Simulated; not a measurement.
# Si2N2H8 (SMILES N[SiH2][SiH2]N): r2SCAN/6-31G(d) (spherical functions)

Aim: the vertical ionisation energy of Si2N2H8 at r2SCAN/6-31G* (spherical functions), from 2 runs. 

The calculation is run with an electronic-structure code.

41 further runs of the same task are left out: 41 set aside as unsound or not needed. Runs told in other sessions of the task aren't counted.

## 1. The system as given

The species is Si2N2H8 (12 atoms), meant as a singlet with charge 0. As SMILES, `N[SiH2][SiH2]N`. The shape is that of a PBE0-D4/def2-TZVP optimisation. This is one conformer, not always the lowest.

Bond lengths: N1–Si2 1.729 Å, Si2–Si3 2.351 Å, Si3–N4 1.729 Å, N1–H5 1.009 Å, N1–H6 1.008 Å, Si2–H7 1.497 Å, Si2–H8 1.490 Å, Si3–H9 1.497 Å, Si3–H10 1.490 Å, N4–H11 1.009 Å, N4–H12 1.008 Å. Some angles: N1–Si2–Si3 104.4°, Si2–Si3–N4 104.4°, N1–Si2–H7 115.8°, N1–Si2–H8 107.8°, Si3–Si2–H7 110.7°, Si3–Si2–H8 112.5°, Si2–N1–H5 117.6°, Si2–N1–H6 120.2°, Si2–Si3–H9 110.7°, Si2–Si3–H10 112.5°.

## 2. A single-point energy at r2SCAN/6-31G(d) (spherical functions)

input.yaml reads:

```yaml
crystal:
  periodic: [false, false, false]
  atoms:
    - {symbol: N, position_ang: [-1.097900, 1.361200, -0.600700]}
    - {symbol: Si, position_ang: [0.237500, 1.274800, 0.494900]}
    - {symbol: Si, position_ang: [0.906400, -0.977600, 0.422600]}
    - {symbol: "N", position_ang: [-0.305600, -1.754400, -0.535700]}
    - {symbol: H, position_ang: [-1.011200, 0.880200, -1.483000]}
    - {symbol: H, position_ang: [-1.608700, 2.223300, -0.711100]}
    - {symbol: H, position_ang: [1.390800, 2.179400, 0.189700]}
    - {symbol: H, position_ang: [-0.252100, 1.681300, 1.841800]}
    - {symbol: H, position_ang: [1.090200, -1.519500, 1.806200]}
    - {symbol: H, position_ang: [2.216100, -1.161900, -0.262900]}
    - {symbol: H, position_ang: [-1.268400, -1.510600, -0.360100]}
    - {symbol: H, position_ang: [-0.219800, -2.731700, -0.767700]}
basis:
  gaussian:
    orbitals: 6-31G_st_-spherical.json
hamiltonian:
  xc: {name: r2SCAN}
accuracy: high
output: {orbitals: {seedname: orbitals}}
```

The basis set 6-31G* is read from a file made from the Basis Set Exchange's data (not shown).

Run with:

```
$ dft run input.yaml --threads 1 --pin off --max-ram 2610MiB --events-out events.jsonl --progress --plain --runs-dir runs
```

What it wrote:

```text
Warning: RAYON_NUM_THREADS=1 ignored (pool sized by the plan → 1); use --threads N
Functional definition: r2SCAN
  name "r2SCAN"
  parameter k0 = 0.174
  parameter k1 = 0.065
  parameter a1 = 4.9479
  exchange = r2scan_x(k0 = k0, k1 = k1, a1 = a1)
  correlation = r2scan_c
1921 factors; integrals over basis functions are off by at most 3.9e-9 eV
mean field evaluation 1: about -18850.7492 eV, gradient 7.5e1 eV
mean field evaluation 2: about -18821.6533 eV, gradient 1.3e2 eV
mean field evaluation 4: about -18861.9923 eV, gradient 3.0e0 eV
mean field evaluation 8: about -18862.0119 eV, gradient 3.3e-2 eV
mean field evaluation 16: about -18862.0119 eV, gradient 1.8e-6 eV
mean field -18862.01186795 eV, -693.1661510162 hartree, gradient 2.8e-8 eV, S^2 0.000000; 0 other end points of the search recorded, 0 dependent functions left out
reference -18862.01186885 eV, -693.1661510493 hartree; 25, 25 occupied and 55, 55 virtual orbitals, 1921 factors
Total energy: -18862.01186885 eV, -693.1661510493 hartree
```

It took 6.6 s on 1 thread of Intel Xeon 6975P-C (Granite Rapids), shared host; peak memory 0.3 GiB.

## 3. The doublet cation, same level

job.yaml reads:

```yaml
crystal:
  periodic: [false, false, false]
  atoms:
    - {symbol: N, position_ang: [-1.097900, 1.361200, -0.600700]}
    - {symbol: Si, position_ang: [0.237500, 1.274800, 0.494900]}
    - {symbol: Si, position_ang: [0.906400, -0.977600, 0.422600]}
    - {symbol: N, position_ang: [-0.305600, -1.754400, -0.535700]}
    - {symbol: H, position_ang: [-1.011200, 0.880200, -1.483000]}
    - {symbol: H, position_ang: [-1.608700, 2.223300, -0.711100]}
    - {symbol: H, position_ang: [1.390800, 2.179400, 0.189700]}
    - {symbol: H, position_ang: [-0.252100, 1.681300, 1.841800]}
    - {symbol: H, position_ang: [1.090200, -1.519500, 1.806200]}
    - {symbol: H, position_ang: [2.216100, -1.161900, -0.262900]}
    - {symbol: H, position_ang: [-1.268400, -1.510600, -0.360100]}
    - {symbol: H, position_ang: [-0.219800, -2.731700, -0.767700]}
basis:
  gaussian:
    orbitals: 6-31G_st_-spherical.json
total_charge: 1
magnetization:
  spin_polarized: true
  initial_magnetization: 1
hamiltonian:
  xc: {name: r2SCAN}
accuracy: high
output:
  orbitals: {seedname: orbitals}
```

The basis set 6-31G* is read from a file made from the Basis Set Exchange's data (not shown).

Run with:

```
$ dft run job.yaml --threads 1 --pin off --max-ram 2610MiB --events-out events.jsonl --progress --plain --runs-dir runs
```

What it wrote, shortened:

```text
Warning: RAYON_NUM_THREADS=1 ignored (pool sized by the plan → 1); use --threads N
[... 7 set-up lines as earlier in the session ...]
1920 factors; integrals over basis functions are off by at most 3.9e-9 eV
mean field evaluation 1: about -18832.5353 eV, gradient 7.0e1 eV
mean field evaluation 2: about -18729.2621 eV, gradient 1.3e2 eV
mean field evaluation 4: about -18851.7448 eV, gradient 1.6e1 eV
mean field evaluation 8: about -18853.2315 eV, gradient 5.0e0 eV
mean field evaluation 16: about -18853.4149 eV, gradient 1.2e-1 eV
mean field evaluation 32: about -18853.4150 eV, gradient 1.4e-7 eV
mean field -18853.41496424 eV, -692.8502206321 hartree, gradient 4.0e-8 eV, S^2 0.756860; 2 other end points of the search recorded, 0 dependent functions left out
reference -18853.41496660 eV, -692.8502207187 hartree; 25, 24 occupied and 55, 56 virtual orbitals, 1920 factors
Total energy: -18853.41496660 eV, -692.8502207187 hartree
```

It took 21 s on 1 thread of Intel Xeon 6975P-C (Granite Rapids), shared host; peak memory 0.48 GiB.

## 4. What came out

Level: r2SCAN/6-31G* (spherical functions).

| quantity | value |
| --- | --- |
| singlet Si2N2H8: total energy | -693.16615 Eh |
| singlet Si2N2H8: HOMO energy | -5.85 eV |
| singlet Si2N2H8: LUMO energy | -0.29 eV |
| singlet Si2N2H8: HOMO–LUMO gap | 5.56 eV |
| doublet cation: total energy | -692.85022 Eh |
| doublet cation: HOMO energy (highest over α and β) | -11.53 eV |
| doublet cation: LUMO energy (lowest over α and β) | -11.32 eV |
| doublet cation: ⟨S²⟩ | 0.757 |
| vertical ionisation energy (to the doublet cation) | 8.597 eV |

Removing an electron at fixed nuclei costs 8.60 eV (198 kcal/mol). The negative HOMO energy of the first species, 5.85 eV, lies 2.75 eV below that difference.
